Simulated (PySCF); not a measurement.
# C7H12O: a tour of settings, part 2 of 3

PySCF 2.14.0. Atoms count from 0. The steps go on from the part before.

## Step 4: Indirect couplings: BP86/3-21G

What the job is given:

```
{"job": {"kind": "j", "xc": "BP86", "basis": "3-21G", "scf": {"damp": 2.0, "max_cycle": 50}}, "charge": 0, "multiplicity": 1}
C     -3.222370     0.642630    -0.221076
C     -2.093582    -0.066950     0.515190
C     -0.907128    -0.337899    -0.411586
C      0.201179    -1.030013     0.296685
C      1.509697    -0.801882     0.149939
C      2.105851     0.205653    -0.739698
C      3.561375     0.489891    -0.443146
O      1.509275     0.775941    -1.627993
H     -3.592550     0.027172    -1.038390
H     -2.871831     1.585160    -0.635451
H     -4.048898     0.850868     0.454847
H     -1.758885     0.552432     1.350609
H     -2.461596    -1.010474     0.925844
H     -0.548942     0.591169    -0.855837
H     -1.237648    -0.978891    -1.235666
H     -0.112367    -1.781205     1.014308
H      2.214849    -1.362916     0.748471
H      4.146498    -0.417644    -0.576969
H      3.933751     1.264113    -1.108348
H      3.668173     0.813522     0.590369
```

Method: BP86/3-21G indirect spin-spin coupling, non-relativistic, gas phase.

What it wrote:

```text
damping 2.00 in the first 6 cycles
final grid: 154128 points
cycle   1  E = -347.0759518301  dE =  5.958e-01  |g| = 9.084e-01  |ddm| = 4.318e+00
cycle   2  E = -345.4807590503  dE =  1.595e+00  |g| = 2.927e+00  |ddm| = 1.795e+00
cycle   3  E = -331.4189471321  dE =  1.406e+01  |g| = 7.889e+00  |ddm| = 7.588e+00
cycle   4  E = -272.0039179968  dE =  5.942e+01  |g| = 1.014e+01  |ddm| = 1.556e+01
cycle   5  E = -197.8133459282  dE =  7.419e+01  |g| = 7.635e+00  |ddm| = 3.419e+01
cycle   6  E = -202.8810378637  dE = -5.068e+00  |g| = 9.816e+00  |ddm| = 7.890e+01
cycle   7  E = -82.9681611831  dE =  1.199e+02  |g| = 1.031e+01  |ddm| = 8.693e+01
cycle   8  E = -266.2988003662  dE = -1.833e+02  |g| = 9.041e+00  |ddm| = 6.319e+01
cycle   9  E = -308.6164499957  dE = -4.232e+01  |g| = 6.337e+00  |ddm| = 5.218e+01
cycle  10  E = -314.3008478019  dE = -5.684e+00  |g| = 8.121e+00  |ddm| = 4.536e+01
cycle  11  E = -343.8722216669  dE = -2.957e+01  |g| = 2.809e+00  |ddm| = 2.447e+01
cycle  12  E = -344.1445598201  dE = -2.723e-01  |g| = 2.449e+00  |ddm| = 1.466e+01
cycle  13  E = -347.0844935813  dE = -2.940e+00  |g| = 7.805e-01  |ddm| = 1.455e+01
cycle  14  E = -347.1495519423  dE = -6.506e-02  |g| = 7.058e-01  |ddm| = 1.747e+00
cycle  15  E = -347.2489933977  dE = -9.944e-02  |g| = 1.650e-01  |ddm| = 8.818e-01
cycle  16  E = -347.2549774589  dE = -5.984e-03  |g| = 1.176e-01  |ddm| = 2.694e-01
cycle  17  E = -347.2579117830  dE = -2.934e-03  |g| = 3.981e-02  |ddm| = 1.503e-01
cycle  18  E = -347.2581544182  dE = -2.426e-04  |g| = 2.650e-02  |ddm| = 6.802e-02
cycle  19  E = -347.2583272724  dE = -1.729e-04  |g| = 7.732e-03  |ddm| = 3.317e-02
cycle  20  E = -347.2583435569  dE = -1.628e-05  |g| = 1.483e-03  |ddm| = 1.121e-02
cycle  21  E = -347.2583441470  dE = -5.901e-07  |g| = 6.477e-04  |ddm| = 2.718e-03
cycle  22  E = -347.2583442142  dE = -6.719e-08  |g| = 1.918e-04  |ddm| = 9.352e-04
cycle  23  E = -347.2583442233  dE = -9.050e-09  |g| = 7.159e-05  |ddm| = 3.164e-04
cycle  24  E = -347.2583442246  dE = -1.296e-09  |g| = 1.189e-05  |ddm| = 1.152e-04
cycle  25  E = -347.2583442246  dE = -3.888e-11  |g| = 5.131e-06  |ddm| = 2.625e-05
converged SCF energy = -347.2583442246

Indirect spin-spin couplings (Hz)
  i      j    bonds     total        FC       PSO       DSO        SD
  0 C    1 C    1     27.673    27.550    -0.056     0.179         -
  0 C    2 C    2      0.377     0.462    -0.101     0.016         -
  0 C    3 C    3      4.875     4.897     0.028    -0.050         -
  0 C    4 C    4      0.332     0.335     0.042    -0.045         -
  0 C    8 H    1     94.492    92.625     1.148     0.720         -
  0 C    9 H    1     95.024    93.177     1.125     0.722         -
  0 C   10 H    1     93.381    91.512     1.177     0.692         -
  0 C   11 H    2     -2.903    -2.865     0.145    -0.182         -
  0 C   12 H    2     -2.947    -2.903     0.143    -0.187         -
  0 C   13 H    3      1.637     1.577    -0.018     0.079         -
  0 C   14 H    3      1.897     1.861     0.004     0.031         -
  0 C   15 H    4     -0.293    -0.207     0.123    -0.209         -
  0 C   16 H    5      0.155     0.269     0.103    -0.216         -
  1 C    2 C    1     27.694    27.559    -0.091     0.226         -
  1 C    3 C    2     -0.975    -0.896    -0.115     0.037         -
  1 C    4 C    3      2.570     2.535     0.078    -0.042         -
  1 C    5 C    4     -0.463    -0.433    -0.007    -0.023         -
  1 C    6 C    5      0.327     0.348     0.014    -0.035         -
  1 C    7 O    5     -0.345    -0.354    -0.000     0.009         -
  1 C    8 H    2     -3.137    -3.110     0.137    -0.164         -
  1 C    9 H    2     -3.240    -3.229     0.146    -0.157         -
  1 C   10 H    2     -2.549    -2.513     0.145    -0.181         -
  1 C   11 H    1     98.419    96.493     0.967     0.959         -
  1 C   12 H    1     96.551    94.587     1.004     0.961         -
  1 C   13 H    2     -1.715    -1.791     0.116    -0.040         -
  1 C   14 H    2     -4.231    -4.298     0.133    -0.065         -
  1 C   15 H    3      3.863     3.744    -0.026     0.145         -
  1 C   16 H    4     -0.634    -0.520     0.107    -0.221         -
  2 C    3 C    1     32.854    33.953    -1.344     0.245         -
  2 C    4 C    2     -1.674    -1.287    -0.377    -0.009         -
  2 C    5 C    3      1.068     1.079    -0.039     0.028         -
  2 C    7 O    4     -2.406    -2.091    -0.285    -0.030         -
  2 C    8 H    3      1.878     1.841    -0.024     0.062         -
  2 C    9 H    3      1.985     1.924    -0.022     0.083         -
  2 C   10 H    3      8.029     8.260     0.157    -0.388         -
  2 C   11 H    2     -2.443    -2.503     0.104    -0.045         -
  2 C   12 H    2     -2.792    -2.826     0.101    -0.067         -
  2 C   13 H    1    104.204   102.330     0.744     1.130         -
  2 C   14 H    1     99.115    96.980     1.058     1.077         -
  2 C   15 H    2      0.178     0.429    -0.105    -0.147         -
  2 C   16 H    3      5.377     5.761     0.027    -0.412         -
  3 C    4 C    1     55.647    61.866    -6.443     0.224         -
  3 C    5 C    2     -0.822    -1.254     0.421     0.011         -
  3 C    6 C    3      2.157     2.023     0.200    -0.066         -
  3 C    7 O    3     -1.278    -0.537    -0.745     0.004         -
  3 C    8 H    4     -0.321    -0.222     0.068    -0.168         -
  3 C    9 H    4     -0.343    -0.263     0.091    -0.170         -
  3 C   10 H    4      0.758     0.876     0.119    -0.237         -
  3 C   11 H    3      1.322     1.211    -0.033     0.144         -
  3 C   12 H    3      2.129     2.159    -0.149     0.118         -
  3 C   13 H    2     -4.148    -3.811    -0.336    -0.001         -
  3 C   14 H    2     -6.338    -6.374     0.034     0.002         -
  3 C   15 H    1    106.430   105.447    -0.027     1.010         -
  3 C   16 H    2     -3.742    -2.086    -1.319    -0.337         -
  3 C   18 H    4      1.036     1.226     0.134    -0.324         -
  4 C    5 C    1     40.552    41.971    -1.729     0.310         -
  4 C    6 C    2     12.641    12.728    -0.105     0.018         -
  4 C    7 O    2     -0.578    -0.465    -0.136     0.022         -
  4 C   11 H    4     -0.249    -0.225     0.026    -0.050         -
  4 C   12 H    4     -0.212    -0.090     0.081    -0.203         -
  4 C   13 H    3      2.668     2.928    -0.367     0.108         -
  4 C   14 H    3      5.240     5.479    -0.042    -0.197         -
  4 C   15 H    2     -3.072    -1.524    -1.240    -0.308         -
  4 C   16 H    1    105.607   104.049     0.486     1.071         -
  4 C   17 H    3      0.250     0.242    -0.067     0.075         -
  4 C   18 H    3      3.759     4.010     0.152    -0.404         -
  4 C   19 H    3      0.003    -0.029    -0.073     0.105         -
  5 C    6 C    1     31.200    32.088    -1.145     0.256         -
  5 C    7 O    1     27.117    13.034    14.219    -0.136         -
  5 C   13 H    4     -0.271    -0.181    -0.344     0.254         -
  5 C   14 H    4     -1.136    -0.996    -0.050    -0.090         -
  5 C   15 H    3      7.367     7.569     0.162    -0.364         -
  5 C   16 H    2      2.180     2.602    -0.411    -0.012         -
  5 C   17 H    2     -3.542    -3.480    -0.111     0.048         -
  5 C   18 H    2     -4.472    -4.170    -0.283    -0.020         -
  5 C   19 H    2     -3.304    -3.216    -0.139     0.051         -
  6 C    7 O    2     -0.475    -2.137     1.631     0.031         -
  6 C   13 H    5     -0.211    -0.134     0.068    -0.144         -
  6 C   14 H    5     -0.210    -0.094     0.102    -0.218         -
  6 C   15 H    4      0.875     0.976     0.162    -0.263         -
  6 C   16 H    3      0.324     0.199    -0.022     0.147         -
  6 C   17 H    1     93.384    91.339     1.270     0.775         -
  6 C   18 H    1     99.009    97.138     1.115     0.757         -
  6 C   19 H    1     94.062    92.029     1.258     0.775         -
  7 O   12 H    6     -0.185    -0.255    -0.037     0.106         -
  7 O   13 H    5      0.188     0.331     0.209    -0.352         -
  7 O   14 H    5     -0.485    -0.463     0.011    -0.032         -
  7 O   15 H    4      0.296     0.374    -0.286     0.208         -
  7 O   16 H    3     -0.382    -1.035     0.347     0.306         -
  7 O   17 H    3     -0.886    -1.548     0.431     0.231         -
  7 O   18 H    3     -0.211    -0.904     0.697    -0.004         -
  7 O   19 H    3     -0.846    -1.548     0.464     0.238         -
  8 H    9 H    2    -12.099   -10.741     1.048    -2.406         -
  8 H   10 H    2    -12.270   -10.846     1.099    -2.523         -
  8 H   11 H    3      7.937     9.629     1.080    -2.773         -
  8 H   12 H    3      2.499     2.847     0.082    -0.430         -
  8 H   13 H    4     -0.280    -0.089     0.070    -0.261         -
  8 H   14 H    4      0.530    -0.180    -0.651     1.360         -
  8 H   15 H    5     -0.331    -0.003     0.314    -0.642         -
  8 H   16 H    6     -0.468     0.003     0.336    -0.806         -
  8 H   17 H    8     -0.288     0.001     0.210    -0.499         -
  8 H   18 H    8     -0.269    -0.001     0.193    -0.461         -
  8 H   19 H    8     -0.286    -0.002     0.206    -0.491         -
  9 H   10 H    2    -12.429   -11.011     1.091    -2.509         -
  9 H   11 H    3      2.239     2.598     0.082    -0.441         -
  9 H   12 H    3      7.864     9.561     1.079    -2.776         -
  9 H   13 H    4      0.680    -0.200    -0.765     1.645         -
  9 H   14 H    4     -0.380    -0.118     0.142    -0.403         -
  9 H   15 H    5     -0.540     0.012     0.498    -1.050         -
  9 H   16 H    6     -0.455     0.013     0.316    -0.784         -
  9 H   17 H    8     -0.278     0.001     0.193    -0.472         -
 10 H   11 H    3      2.175     2.501     0.071    -0.397         -
 10 H   12 H    3      1.903     2.267     0.102    -0.466         -
 10 H   13 H    4     -0.963    -0.197     0.544    -1.310         -
 10 H   14 H    4     -0.989    -0.158     0.608    -1.439         -
 10 H   15 H    5     -0.427    -0.062     0.384    -0.749         -
 10 H   16 H    6     -0.273     0.179     0.336    -0.788         -
 10 H   17 H    8     -0.330    -0.000     0.247    -0.577         -
 10 H   18 H    8     -0.293     0.000     0.214    -0.507         -
 10 H   19 H    8     -0.228     0.005     0.166    -0.398         -
 11 H   12 H    2    -11.328   -10.372     0.940    -1.896         -
 11 H   13 H    3      2.488     2.618    -0.022    -0.108         -
 11 H   14 H    3      7.793     9.303     1.122    -2.632         -
 11 H   16 H    5     -0.266     0.090     0.183    -0.539         -
 11 H   17 H    7     -0.312     0.001     0.214    -0.528         -
 11 H   18 H    7     -0.260     0.000     0.160    -0.420         -
 12 H   13 H    3      7.041     8.517     1.043    -2.519         -
 12 H   14 H    3      2.514     2.649     0.050    -0.185         -
 12 H   15 H    4      0.641    -0.266    -0.710     1.616         -
 12 H   16 H    5     -0.396     0.018     0.264    -0.678         -
 12 H   17 H    7     -0.356    -0.010     0.251    -0.596         -
 12 H   18 H    7     -0.408     0.015     0.310    -0.733         -
 12 H   19 H    7     -0.228     0.051     0.193    -0.473         -
 13 H   14 H    2    -14.396   -13.831     0.769    -1.334         -
 13 H   15 H    3      6.077     7.707     0.877    -2.507         -
 13 H   16 H    4     -1.856    -0.726     0.460    -1.589         -
 13 H   17 H    6     -0.553     0.009     0.301    -0.863         -
 13 H   18 H    6     -0.353    -0.003     0.156    -0.505         -
 14 H   15 H    3      1.237     1.793     0.332    -0.888         -
 14 H   16 H    4     -3.526    -2.567     0.475    -1.434         -
 14 H   18 H    6     -0.515    -0.017     0.317    -0.815         -
 15 H   16 H    3      7.947     8.366    -0.370    -0.050         -
 15 H   17 H    5     -0.590    -0.133     0.302    -0.759         -
 15 H   18 H    5     -0.699     0.059     0.508    -1.265         -
 15 H   19 H    5     -0.564    -0.155     0.248    -0.658         -
 16 H   17 H    4      0.981     0.250    -0.513     1.244         -
 16 H   19 H    4      0.461    -0.055    -0.354     0.870         -
 17 H   18 H    2    -12.248   -10.914     1.146    -2.481         -
 17 H   19 H    2    -15.003   -13.890     1.222    -2.335         -
 18 H   19 H    2    -12.051   -10.707     1.135    -2.479         -
```

Run time: 22 s. Hardware: 1 thread, shared host.

Despite a damping factor outside the range 0 to 1, the SCF converged in 25 cycles.

This basis has no tight s functions, so the Fermi-contact terms are rough.

A choice of the couplings up to four bonds, sorted by the number of bonds, with means over like pairs; isotopes 13C, 1H, 17O:

```tsv
pair	bonds	J (Hz)	Fermi contact (Hz)	dihedral (°)
C3–H15	1	106.4	105.4	–
C4–H16	1	105.6	104.0	–
C2–H13	1	101.7	99.7	–
C1–H11	1	97.5	95.5	–
C6–H17	1	95.5	93.5	–
C0–H8	1	94.3	92.4	–
C3–C4	1	55.6	61.9	–
C4–C5	1	40.6	42.0	–
C2–C3	1	32.9	34.0	–
H13–H14	2	-14.4	-13.8	–
H17–H18	2	-13.1	-11.8	–
C4–C6	2	12.6	12.7	–
H8–H9	2	-12.3	-10.9	–
H11–H12	2	-11.3	-10.4	–
C3–H13	2	-5.2	-5.1	–
C5–H17	2	-3.8	-3.6	–
C3–H16	2	-3.7	-2.1	–
C4–H15	2	-3.1	-1.5	–
H15–H16	3	7.9	8.4	0
H11–H14	3	7.4	8.9	179
C5–H15	3	7.4	7.6	-178
C2–H16	3	5.4	5.8	178
C0–C3	3	4.9	4.9	180
H8–H11	3	4.1	4.9	–
C2–H8	3	4.0	4.0	–
C4–H13	3	4.0	4.2	–
C1–H15	3	3.9	3.7	38
H13–H16	4	-2.7	-1.6	–
C2–O7	4	-2.4	-2.1	–
```

The spin-dipole term was not solved, so all couplings lack that part.

The response was solved for the nuclei of C, H alone, so couplings that need other nuclei can be missing.

Quadrupole couplings from the field gradients of the same density:

```tsv
atom	isotope	eQq/h (MHz)	η
O7	17O	10.5	0.38
```

[end of part 2 of 3]
